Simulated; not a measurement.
# MoO4 (charge -2): harmonic frequencies at the relaxed geometry in Python

At which frequencies does MoO4 (charge -2) vibrate? Wanted for MoO4 (charge -2): harmonic frequencies at the relaxed geometry.

Computed with an electronic-structure code through its Python package. Level of theory: B3LYP+D3(BJ)/def2-SVP.

### Step 1. The system

Bond lengths: O1–Mo2 2.035 Å, Mo2–O3 1.817 Å, Mo2–O4 1.817 Å, Mo2–O5 2.035 Å. Angles: O1–Mo2–O3 109.5°, O1–Mo2–O4 109.5°, O1–Mo2–O5 109.5°, O3–Mo2–O4 109.5°, O3–Mo2–O5 109.5°, O4–Mo2–O5 109.5°.

The script holds or builds the structure itself.

### Step 2. The code

run_freq.py

```python
"""Vibrations and zero-point energy of MoO4(2-)."""

import itertools

import dft as az
from ase import Atoms
from ase.data import atomic_numbers, covalent_radii
import numpy as np


def main() -> None:
    atoms = Atoms(["O", "Mo", "O", "O", "O"], positions=[
        (-1.6219, -1.1677, -0.1726),
        (-0.0016, 0.0492, 0.0104),
        (-0.1008, 1.3793, -1.2233),
        (0.0288, 0.7705, 1.6776),
        (1.6955, -1.0313, -0.2922),
    ])
    molecule = az.Crystal.molecule_from_ase(atoms)

    base = molecule.calculation().basis(gaussian="def2-SVP").functional("B3LYP", dispersion="d3bj").charge(-2)
    symbols = [site.symbol for site in molecule.cartesian_sites]
    start = np.array([site.position_ang for site in molecule.cartesian_sites], dtype=float)
    r = base.relax(force_tolerance=0.003, max_steps=100).run().report
    end = np.array(r["positions_ang"])

    # pairs closer than 1.2 times the sum of covalent radii, before or after
    radius = [covalent_radii[atomic_numbers[s]] for s in symbols]
    span = lambda where, i, j: np.linalg.norm(where[i] - where[j])
    bonded = [(i, j) for i, j in itertools.combinations(range(len(symbols)), 2) if min(span(start, i, j), span(end, i, j)) < 1.2 * (radius[i] + radius[j])]
    print("pair        before    after (A)")
    for i, j in bonded:
        print(f"{symbols[i]}{i}-{symbols[j]}{j}".ljust(10), f"{span(start, i, j):8.4f} {span(end, i, j):8.4f}")
    for first, second in list(itertools.combinations(bonded, 2)):
        shared = set(first) & set(second)
        if shared and symbols[(j := shared.pop())] != "H":
            i, k = sorted((set(first) | set(second)) - {j})
            u, v = end[i] - end[j], end[k] - end[j]
            angle = np.degrees(np.arccos(np.clip(u @ v / np.linalg.norm(u) / np.linalg.norm(v), -1, 1)))
            print(f"final angle {symbols[i]}{i}-{symbols[j]}{j}-{symbols[k]}{k}: {angle:.2f} deg")

    # frequencies need a stationary point, so they are taken at the relaxed geometry
    minimum = az.Crystal.molecule()
    for symbol, place in zip(symbols, end):
        minimum = minimum.atom(symbol, place.tolist())
    vibrating = (
        minimum.calculation()
        .basis(gaussian="def2-SVP")
        .functional("B3LYP", dispersion="d3bj")
        .charge(-2)
        .phonons(temperatures=(200, 600, 100))
    )
    vib = vibrating.run().report["vibrations"]
    sums = vib["harmonic_sums"]
    modes = [m["omega_inv_cm"] for m in sums["modes_at_gamma"] if m["rigid_motion"] == "no"]
    print("frequencies (1/cm):", " ".join(f"{w:.0f}" for w in modes))
    print("imaginary modes:", sum(w < 0 for w in modes), " zero-point energy:", round(sums["zero_point_energy_ev"], 4), "eV")
    print("T (K)   F_vib (eV)   S_vib (meV/K)   C_vib (meV/K)")
    for row in zip(sums["temperatures_k"], sums["vibrational_free_energy_ev"], vib["entropy_ev_per_k"], vib["heat_capacity_ev_per_k"]):
        print(f"{row[0]:6.1f} {row[1]:11.4f} {1000 * row[2]:13.4f} {1000 * row[3]:15.4f}")


if __name__ == "__main__":
    main()
```

### Step 3. The calls as engine input

The package turns the script's settings into the engine's input (first run):

```yaml
crystal:
  periodic: [false, false, false]
  atoms:
    - { symbol: O, position_ang: [-1.6219, -1.1677, -0.1726] }
    - { symbol: Mo, position_ang: [-0.0016, 0.0492, 0.0104] }
    - { symbol: O, position_ang: [-0.1008, 1.3793, -1.2233] }
    - { symbol: O, position_ang: [0.0288, 0.7705, 1.6776] }
    - { symbol: O, position_ang: [1.6955, -1.0313, -0.2922] }
basis:
  gaussian:
    orbitals: def2-SVP
hamiltonian:
  xc: b3lyp
  dispersion: d3bj
total_charge: -2.0
relax:
  f_tol: 0.003
  max_steps: 100
```

### Step 4. Running it

Started as:

```console
> python run_freq.py
```

Standard output:

```text
pair        before    after (A)
O0-Mo1       2.0346   1.7783
Mo1-O2       1.8169   1.7783
Mo1-O3       1.8168   1.7783
Mo1-O4       2.0345   1.7783
final angle O0-Mo1-O2: 109.47 deg
final angle O0-Mo1-O3: 109.47 deg
final angle O0-Mo1-O4: 109.47 deg
final angle O2-Mo1-O3: 109.47 deg
final angle O2-Mo1-O4: 109.47 deg
final angle O3-Mo1-O4: 109.47 deg
frequencies (1/cm): 294 294 317 317 317 856 856 856 894
imaginary modes: 0  zero-point energy: 0.31 eV
T (K)   F_vib (eV)   S_vib (meV/K)   C_vib (meV/K)
 200.0      0.2998        0.1723          0.3175
 300.0      0.2747        0.3292          0.4571
 400.0      0.2344        0.4746          0.5521
 500.0      0.1803        0.6050          0.6144
 600.0      0.1138        0.7209          0.6555
```

Wall time 68 s (1 thread of Arm Neoverse V1, shared host); peak memory 0.26 GiB.

### Step 5. What changed from run to run

The engine's inputs for the other runs:

Run 2, against run 1:

```diff
@@ -4,5 +4,5 @@
-    - { symbol: O, position_ang: [-1.6219, -1.1677, -0.1726] }
-    - { symbol: Mo, position_ang: [-0.0016, 0.0492, 0.0104] }
-    - { symbol: O, position_ang: [-0.1008, 1.3793, -1.2233] }
-    - { symbol: O, position_ang: [0.0288, 0.7705, 1.6776] }
-    - { symbol: O, position_ang: [1.6955, -1.0313, -0.2922] }
+    - { symbol: O, position_ang: [-1.4161840087675936, -1.0635808815771128, -0.15994772698627213] }
+    - { symbol: Mo, position_ang: [-5.193969623673966e-08, 1.2395049041444333e-06, -1.9731231280318086e-05] }
+    - { symbol: O, position_ang: [-0.09705015936368018, 1.3019086384360743, -1.2074893259024124] }
+    - { symbol: O, position_ang: [0.02980636603726484, 0.7060539991119041, 1.631839800541031] }
+    - { symbol: O, position_ang: [1.4834278540337056, -0.94438299547577, -0.2644830164210662] }
@@ -16,3 +16,5 @@
-relax:
-  f_tol: 0.003
-  max_steps: 100
+phonons:
+  temperatures:
+    t_min: 200.0
+    t_max: 600.0
+    t_step: 100.0
```

### Step 6. What each run gave

From the records of these 2 runs:

```tsv
run	kind of run	energy from run 2 (eV)	SCF cycles in all	CPU time (s)
1	relaxation	0.0001	70	32
2	phonons	0.0000	83	35
```

### Step 7. Path of the relaxation of run 1

Step by step:

```csv
step,energy from step 1 (eV),largest force component (eV/Å)
1,0.0000,4.6652
2,-1.8712,0.3951
3,-1.9037,0.3780
4,-1.9076,0.0118
5,-1.9075,0.0393
6,-1.9076,0.0001
```

Step 1 is the start. Step 5 was tried and not accepted.

Before: Bond lengths: O1–Mo2 2.035 Å, Mo2–O3 1.817 Å, Mo2–O4 1.817 Å, Mo2–O5 2.035 Å. Angles: O1–Mo2–O3 109.5°, O1–Mo2–O4 109.5°, O1–Mo2–O5 109.5°, O3–Mo2–O4 109.5°, O3–Mo2–O5 109.5°, O4–Mo2–O5 109.5°.

After: Bond lengths: O1–Mo2 1.778 Å, Mo2–O3 1.778 Å, Mo2–O4 1.778 Å, Mo2–O5 1.778 Å. Angles: O1–Mo2–O3 109.5°, O1–Mo2–O4 109.5°, O1–Mo2–O5 109.5°, O3–Mo2–O4 109.5°, O3–Mo2–O5 109.5°, O4–Mo2–O5 109.5°.

### Step 8. Vibrations

Frequencies (cm⁻¹; negative: imaginary): 294, 294, 317, 317, 317, 856, 856, 856, 894.

### Step 9. Results

| quantity | value |
| --- | --- |
| runs compared | 2 |
| moves of the relaxation of run 1 | 4 |
| energy gained in run 1 | 1.908 eV |
| last largest force component of run 1 | 0.0001 eV/Å |
| highest frequency | 894 cm⁻¹ |
| imaginary modes | 0 |
| zero-point energy | 0.310 eV |

**Reading.** Run 1: The relaxation took 4 moves; the largest shift is 0.231 Å. All frequencies are real, so the geometry is a minimum. The values are harmonic; measured fundamentals also hold anharmonic shifts, mostly downward for stretches. Notes:
- The frequencies are harmonic and unscaled, in a modest basis.
- def2 sets replace the cores of elements past krypton by effective core potentials.
- b3lyp holds the VWN-RPA fit, as in Gaussian; the form of ORCA and Turbomole is b3lyp5.
- Anions want diffuse functions, which this basis lacks.

A small anion of this charge may not be bound in the gas phase; the finite basis can hold electrons that would leave.
